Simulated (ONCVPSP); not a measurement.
# Ni: generating and testing an ONCV potential

Aim: build the potential from the settings below, then test how well it stands in for the atom: other configurations, scattering, ghost states and the plane-wave cutoff that it needs.

Method: ONCVPSP 4.0.1.1 (patched build), PBE, scalar-relativistic.

### Step 1. Settings

The settings as typed:

| Item | Value |
| --- | --- |
| element | nickel (Ni, Z = 28) |
| type | optimised norm-conserving Vanderbilt (ONCV) |
| frozen core | [Ar] |
| valence charge | 10 |
| reference configuration | 3d8 4s2 |
| partial waves | 4s: rc 2.00 bohr, ncon 4, nbas 7, qcut 3.7 1/bohr, 2 projectors, debl 1.3 Ha; p scattering state at 0.25 Ha: rc 1.60 bohr, ncon 4, nbas 8, qcut 6 1/bohr, 2 projectors, debl 1.8 Ha; 3d: rc 1.50 bohr, ncon 4, nbas 9, qcut 9.3 1/bohr, 2 projectors, debl 1.8 Ha |
| local potential | polynomial inside 1.30 bohr (lpopt 5, dvloc0 2 Ha) |
| core correction | not asked for |

An earlier all-electron run gives the scale for the radii.

All-electron outer shells of the reference configuration (PBE, scalar-relativistic, ld1.x):

| shell | level (eV) | outermost node (bohr) | outermost maximum (bohr) |
| --- | --- | --- | --- |
| 3p | -71.39 | 0.27 | 0.65 |
| 3d | -8.87 | – | 0.63 |
| 4s | -5.64 | 0.92 | 2.24 |
| 4p | -1.22 | 1.00 | 3.17 |

### Step 2. The generation run

Ni.dat reads:

```
# ATOM AND REFERENCE CONFIGURATION
# atsym  z   nc   nv     iexc    psfile
  Ni 28.00    5    2        4      upf
#
#   n    l    f
    1    0    2.00
    2    0    2.00
    2    1    6.00
    3    0    2.00
    3    1    6.00
    3    2    8.00
    4    0    2.00
#
# PSEUDOPOTENTIAL AND OPTIMIZATION
# lmax
    2
#
#   l,   rc,      ep,       ncon, nbas, qcut
    0    2.00    0.00    4    7    3.70
    1    1.60    0.25    4    8    6.00
    2    1.50    0.00    4    9    9.30
#
# LOCAL POTENTIAL
# lloc, lpopt,  rc(5),   dvloc0
    4    5    1.30    2.00
#
# VANDERBILT-KLEINMAN-BYLANDER PROJECTORs
# l, nproj, debl
    0    2    1.30
    1    2    1.80
    2    2    1.80
#
# MODEL CORE CHARGE
# icmod, fcfact, rcfact
    0    0.00    0.00
#
# LOG DERIVATIVE ANALYSIS
# epsh1, epsh2, depsh
   -2.00    5.00    0.02
#
# OUTPUT GRID
# rlmax, drl
    6.00    0.01
#
# TEST CONFIGURATIONS
# ncnf
    4
# nvcnf
#   n    l    f
    2
    3    2    8.00
    4    0    1.00
#
    2
    3    2    8.00
    4    0    0.00
#
    2
    3    2    7.00
    4    0    0.00
#
    2
    3    2    7.00
    4    0    2.00
#
```

Started as:

```
oncvpsp.x < Ni.dat > Ni.out
```

Output in Ni.out (without the consistency checks and plot data):

```text
ONCVPSP  (Optimized Norm-Conservinng Vanderbilt PSeudopotential)
scalar-relativistic version 4.0.1.1, modified

#   n    l    f        energy (Ha)
    1    0    2.00    -3.0179302E+02
    2    0    2.00    -3.6081658E+01
    2    1    6.00    -3.1041524E+01
    3    0    2.00    -4.0813551E+00
    3    1    6.00    -2.6234603E+00
    3    2    8.00    -3.2611809E-01
    4    0    2.00    -2.0737762E-01

Reference configufation results
  iterations    31
  all-electron total energy (Ha)   -1.52053716D+03

Begin loop to  construct optimized pseudo wave functions
and semi-local pseudopoentials for all angular momenta

   Wellstate for l =  0  n =  5
     eigenvalue =   1.0926
     asymptotic potential =   1.5926
     half-point radius =  3.4939

Calculating optimized projector #   1

 for l=   0

    Fraction of norm inside rc  0.249071
    Optimizing pswf for qcut=   3.70 a_B^-1,  ecut=   6.83 Ha
    Residual kinetic energy error=  1.53D-04 Ha

    Energy error per electron        Cutoff
         Ha          eV             Ha
         0.01000     0.27211        3.40
         0.00100     0.02721        5.38
         0.00010     0.00272        7.60
         0.00001     0.00027       21.42

Calculating optimized projector #   2

 for l=   0

    Fraction of norm inside rc  0.239794
    Optimizing pswf for qcut=   3.70 a_B^-1,  ecut=   6.83 Ha
    Residual kinetic energy error=  1.07D-03 Ha

    Energy error per electron        Cutoff
         Ha          eV             Ha
         0.01000     0.27211        5.00
         0.00100     0.02721        7.98
         0.00010     0.00272       38.92
         0.00001     0.00027       46.20

   Wellstate for l =  1  n =  4
     eigenvalue =   0.2500
     asymptotic potential =   0.7500
     half-point radius =  2.9932

   Wellstate for l =  1  n =  5
     eigenvalue =   2.0500
     asymptotic potential =   2.5500
     half-point radius =  2.9667

Calculating optimized projector #   1

 for l=   1

    Fraction of norm inside rc  0.125587
    Optimizing pswf for qcut=   5.99 a_B^-1,  ecut=  17.96 Ha
    Residual kinetic energy error=  1.81D-03 Ha

    Energy error per electron        Cutoff
         Ha          eV             Ha
         0.01000     0.27211       13.05
         0.00100     0.02721       27.95
         0.00010     0.00272       76.91
         0.00001     0.00027      105.87

Calculating optimized projector #   2

 for l=   1

    Fraction of norm inside rc  0.174307
    Optimizing pswf for qcut=   5.99 a_B^-1,  ecut=  17.96 Ha
    Residual kinetic energy error=  4.11D-03 Ha

    Energy error per electron        Cutoff
         Ha          eV             Ha
         0.01000     0.27211       11.00
         0.00100     0.02721       63.07
         0.00010     0.00272      105.50
         0.00001     0.00027      138.18

   Wellstate for l =  2  n =  5
     eigenvalue =   1.4739
     asymptotic potential =   1.9739
     half-point radius =  4.2481

Calculating optimized projector #   1

 for l=   2

    Fraction of norm inside rc  0.835863
    Optimizing pswf for qcut=   9.30 a_B^-1,  ecut=  43.20 Ha
    Residual kinetic energy error=  1.19D-04 Ha

    Energy error per electron        Cutoff
         Ha          eV             Ha
         0.01000     0.27211       33.26
         0.00100     0.02721       38.49
         0.00010     0.00272       44.74
         0.00001     0.00027      134.55

Calculating optimized projector #   2

 for l=   2

    Fraction of norm inside rc  0.071216
    Optimizing pswf for qcut=   9.30 a_B^-1,  ecut=  43.20 Ha
    Residual kinetic energy error=  1.80D-04 Ha

    Energy error per electron        Cutoff
         Ha          eV             Ha
         0.01000     0.27211       31.96
         0.00100     0.02721       38.69
         0.00010     0.00272       48.08
         0.00001     0.00027      148.89

Construct Vanderbilt / Kleinmman-Bylander projectors

B matrix Hermiticity error, ll=   0
   1   2    6.3329E-05

  Orthonormal projector coefficients  5.1626E+00  6.9039E-01

B matrix Hermiticity error, ll=   1
   1   2    1.0184E-04

  Orthonormal projector coefficients -8.8723E+00  2.5803E+00

B matrix Hermiticity error, ll=   2
   1   2   -1.5835E-04

  Orthonormal projector coefficients -1.0168E+01 -3.4026E+00

Pseudoatom total energy  -35.988269

Diagnostic tests using Vanderbilt-Kleinman-Bylander pseudopotentials
  1 or more projectors used as specified by nproj input data

   l    rcore       rmatch      e in        delta e   norm test  slope test

   0   2.0057948   2.0666950  -0.2073776  -0.0000005   1.0000163   1.0000059
   0   2.0057948   2.0666950   1.0926224   0.0000018   1.0001743   1.0001743

   1   1.6075378   1.6563462   0.2500000   0.0000115   1.0002461   1.0002461
run_diag: lschvkbbe ERROR   2   2   1  60  2.05000000E+00  2.02320689E+00
   1   1.6075378   1.6563462   2.0500000  -0.0267931   0.0173253   0.0180496

   2   1.5051626   1.5508626  -0.3261181  -0.0000023   1.0001248   1.0001352
   2   1.5051626   1.5508626   1.4738819   0.0000264   1.0001917   1.0001917

 Testing for bound ghosts
   n   l    E NL Schr. Eq   E Basis Diag.   E Cutoff

   1   0       -0.207378       -0.196551     46.27

       1                       -2.231240    115.67  WARNING - GHOST(-)
   2   1       -0.045000        0.077205    115.67

   3   2       -0.326120       -0.324693    195.80

 Testing for highly-localized positive-energy ghosts
       l    <radius>/rc     E Basis Diag.   E Cutoff

       0        0.278134        1.977122     46.27  WARNING - GHOST(+)

Test configuration 0

   n   l     f        eae           eps        diff
   1   0  2.0000 -301.79302479
   2   0  2.0000  -36.08165790
   2   1  6.0000  -31.04152425
   3   0  2.0000   -4.08135507
   3   1  6.0000   -2.62346029
   3   2  8.0000   -0.32611809   -0.32612040   -2.31D-06
   4   0  2.0000   -0.20737762   -0.20737814   -5.19D-07

    Total energies and differences
      AE_ref= -1.52053716D+03  AE_tst= -1.52053716D+03  dif=  0.00D+00
      PS_ref= -3.59882687D+01  PS_tst= -3.59882687D+01  dif=  2.64D-11
      PSP excitation error= -2.64D-11

Test configuration 1

   n   l     f        eae           eps        diff
   1   0  2.0000 -302.12970706
   2   0  2.0000  -36.41105929
   2   1  6.0000  -31.37153017
   3   0  2.0000   -4.41610021
   3   1  6.0000   -2.95872329
   3   2  8.0000   -0.65871516   -0.65730430    1.41D-03
   4   0  1.0000   -0.48450941   -0.48381436    6.95D-04

    Total energies and differences
      AE_ref= -1.52053716D+03  AE_tst= -1.52019455D+03  dif=  3.43D-01
      PS_ref= -3.59882687D+01  PS_tst= -3.56458385D+01  dif=  3.42D-01
      PSP excitation error=  1.81D-04

Test configuration 2

   n   l     f        eae           eps        diff
   1   0  2.0000 -302.52322818
   2   0  2.0000  -36.79354193
   2   1  6.0000  -31.75492161
   3   0  2.0000   -4.80484065
   3   1  6.0000   -3.34774717
   3   2  8.0000   -1.04241554   -1.03706634    5.35D-03

    Total energies and differences
      AE_ref= -1.52053716D+03  AE_tst= -1.51955692D+03  dif=  9.80D-01
      PS_ref= -3.59882687D+01  PS_tst= -3.50103982D+01  dif=  9.78D-01
      PSP excitation error=  2.37D-03

Test configuration 3

   n   l     f        eae           eps        diff
   1   0  2.0000 -303.27509033
   2   0  2.0000  -37.56643301
   2   1  6.0000  -32.52586860
   3   0  2.0000   -5.53382286
   3   1  6.0000   -4.06840434
   3   2  7.0000   -1.72953876   -1.72361609    5.92D-03

    Total energies and differences
      AE_ref= -1.52053716D+03  AE_tst= -1.51818005D+03  dif=  2.36D+00
      PS_ref= -3.59882687D+01  PS_tst= -3.36390154D+01  dif=  2.35D+00
      PSP excitation error=  7.86D-03

Test configuration 4

   n   l     f        eae           eps        diff
   1   0  2.0000 -302.39571931
   2   0  2.0000  -36.70881739
   2   1  6.0000  -31.66642388
   3   0  2.0000   -4.67362219
   3   1  6.0000   -3.20901234
   3   2  7.0000   -0.88201478   -0.88462338   -2.61D-03
   4   0  2.0000   -0.55095517   -0.54962140    1.33D-03

    Total energies and differences
      AE_ref= -1.52053716D+03  AE_tst= -1.51994477D+03  dif=  5.92D-01
      PS_ref= -3.59882687D+01  PS_tst= -3.53944916D+01  dif=  5.94D-01
      PSP excitation error= -1.38D-03
```

It took 4.7 s on 1 thread of Neoverse-N1, shared host.

Partial waves on a coarse radial grid (AE all-electron, PS pseudo):

| r (bohr) | 3d AE | 3d PS | 4s AE | 4s PS |
| --- | --- | --- | --- | --- |
| 0.100 | 0.0942 | 0.0103 | 0.0862 | 0.0024 |
| 0.200 | 0.3605 | 0.0762 | 0.1480 | 0.0068 |
| 0.300 | 0.6322 | 0.2266 | -0.0148 | 0.0149 |
| 0.400 | 0.8279 | 0.4513 | -0.1800 | 0.0281 |
| 0.500 | 0.9388 | 0.7061 | -0.2647 | 0.0474 |
| 0.600 | 0.9799 | 0.9313 | -0.2673 | 0.0731 |
| 0.700 | 0.9728 | 1.0764 | -0.2114 | 0.1053 |
| 0.800 | 0.9365 | 1.1204 | -0.1224 | 0.1436 |
| 0.900 | 0.8842 | 1.0748 | -0.0190 | 0.1875 |
| 1.000 | 0.8247 | 0.9726 | 0.0864 | 0.2359 |
| 1.100 | 0.7632 | 0.8513 | 0.1865 | 0.2876 |
| 1.200 | 0.7027 | 0.7403 | 0.2774 | 0.3409 |
| 1.300 | 0.6450 | 0.6544 | 0.3573 | 0.3941 |
| 1.400 | 0.5909 | 0.5916 | 0.4257 | 0.4450 |
| 1.500 | 0.5407 | 0.5406 | 0.4830 | 0.4919 |
| 1.600 | 0.4945 | 0.4945 | 0.5298 | 0.5333 |
| 1.700 | 0.4522 | 0.4522 | 0.5672 | 0.5683 |
| 1.800 | 0.4136 | 0.4135 | 0.5960 | 0.5962 |
| 1.900 | 0.3784 | 0.3783 | 0.6173 | 0.6173 |
| 2.000 | 0.3462 | 0.3462 | 0.6319 | 0.6319 |
| 2.100 | 0.3170 | 0.3169 | 0.6407 | 0.6407 |
| 2.200 | 0.2903 | 0.2903 | 0.6445 | 0.6445 |
| 2.300 | 0.2660 | 0.2659 | 0.6440 | 0.6440 |
| 2.400 | 0.2437 | 0.2437 | 0.6398 | 0.6398 |
| 2.500 | 0.2235 | 0.2234 | 0.6324 | 0.6324 |
| 2.600 | 0.2049 | 0.2049 | 0.6224 | 0.6224 |

### Step 3. The configuration tests of the same run

The tests as a table, with energies relative to 3d8 4s2.

| valence configuration | charge | ΔE all-electron (eV) | error AE − PS (meV) |
| --- | --- | --- | --- |
| 3d8 4s1 | +1 | 9.323 | +4.9 |
| 3d8 4s0 | +2 | 26.674 | +64 |
| 3d7 4s0 | +3 | 64.140 | +214 |
| 3d7 4s2 | +1 | 16.120 | -38 |

### Step 4. Does it scatter like the atom?

Taken from the files of the generation run. The phase is arctan(r·R′/R) of the radial function R, unwrapped, with energies in Ha. A pole is an energy at which the radial function vanishes at the test radius. The pseudo phase is shifted by a multiple of π to meet the all-electron one at the reference energy. Levels narrower than the energy grid can be missing from the poles. The last column is the largest difference on the grid between −0.5 and +0.5 Ha.

```tsv
channel	radius (bohr)	reference (Ha)	poles AE	poles PS	window around the reference with phases within 0.05 rad (Ha)	largest difference near zero (rad)
s	2.03	-0.21	1.86	1.81, 2.06	below 1.9	0.000
p	1.63	0.25	none	none	above -1.7	0.001
d	1.52	-0.33	0.15	0.15	the whole range	0.000
```

Phases (rad) along the scan:

| E (Ha) | p AE | p PS | d AE | d PS |
| --- | --- | --- | --- | --- |
| -1.98 | 1.353 | 1.460 | 1.063 | 1.063 |
| -1.62 | 1.272 | 1.306 | 0.954 | 0.954 |
| -1.26 | 1.198 | 1.212 | 0.743 | 0.744 |
| -0.90 | 1.115 | 1.121 | 0.223 | 0.224 |
| -0.54 | 1.006 | 1.009 | -0.767 | -0.767 |
| -0.18 | 0.850 | 0.850 | -1.339 | -1.339 |
| 0.18 | 0.605 | 0.605 | -1.584 | -1.584 |
| 0.54 | 0.221 | 0.221 | -1.733 | -1.733 |
| 0.90 | -0.270 | -0.269 | -1.857 | -1.857 |
| 1.26 | -0.691 | -0.691 | -1.991 | -1.991 |
| 1.62 | -0.965 | -0.965 | -2.168 | -2.168 |
| 1.98 | -1.136 | -1.136 | -2.440 | -2.439 |
| 2.34 | -1.248 | -1.248 | -2.876 | -2.873 |
| 2.70 | -1.327 | -1.327 | -3.427 | -3.421 |
| 3.06 | -1.385 | -1.384 | -3.864 | -3.856 |
| 3.42 | -1.430 | -1.429 | -4.128 | -4.120 |
| 3.78 | -1.467 | -1.465 | -4.289 | -4.281 |
| 4.14 | -1.498 | -1.495 | -4.393 | -4.385 |
| 4.50 | -1.524 | -1.521 | -4.467 | -4.458 |
| 4.86 | -1.548 | -1.544 | -4.521 | -4.513 |

### Step 5. Convergence and ghost test

Read off the output, the cutoffs (Ha) at which the residual kinetic energy of the hardest occupied pseudo-wave falls to 1 and 0.1 mHa per electron: 38 Ha and 45 Ha.

The program's own ghost test: GHOST(-) flagged for p at -60.7 eV; GHOST(+) flagged for s at 53.8 eV.

Cutoff (Ha) at which the first wave of each channel reaches a given error (Ha per electron):

| error | s | p | d |
| --- | --- | --- | --- |
| 1.0e-02 | 3.4 | 13.1 | 33.3 |
| 3.2e-03 | 4.5 | 16.3 | 36.2 |
| 1.0e-03 | 5.4 | 27.9 | 38.5 |
| 3.2e-04 | 6.3 | 67.6 | 41.1 |
| 1.0e-04 | 7.6 | 76.9 | 44.7 |
| 3.2e-05 | 12.2 | 83.6 | 96.1 |
| 1.0e-05 | 21.4 | 105.9 | 134.6 |

### Step 6. Results

| quantity | value |
| --- | --- |
| cutoffs for 1 and 0.1 mHa per electron, occupied waves | 38 Ha and 45 Ha |
| bound ghosts | p at -60.72 eV |
| GHOST(+) flags | s at 54 eV |
| largest test error (AE − PS) | +214 meV, for 3d7 4s0 |
| largest phase difference near zero energy, channels read | 0.001 rad |

A bound ghost (p) makes it unfit for use: electrons can fall into a state that the atom doesn't have. By total energies transferability is poor: the largest error is 214 meV on 64.1 eV, for 3d7 4s0. That test lies far up in energy; among those under 40 eV, nearer to bonding, the largest error is 64 meV. The potential is hard: the looser tolerance needs 38 Ha. At the looser tolerance the 3d wave is the slowest; 4s needs 5 Ha. Near zero energy the phases of the channels with partial waves agree within 0.001 rad. The program also flags highly localised states, GHOST(+) (s). These are tests on the free atom; a crystal test is still owed.
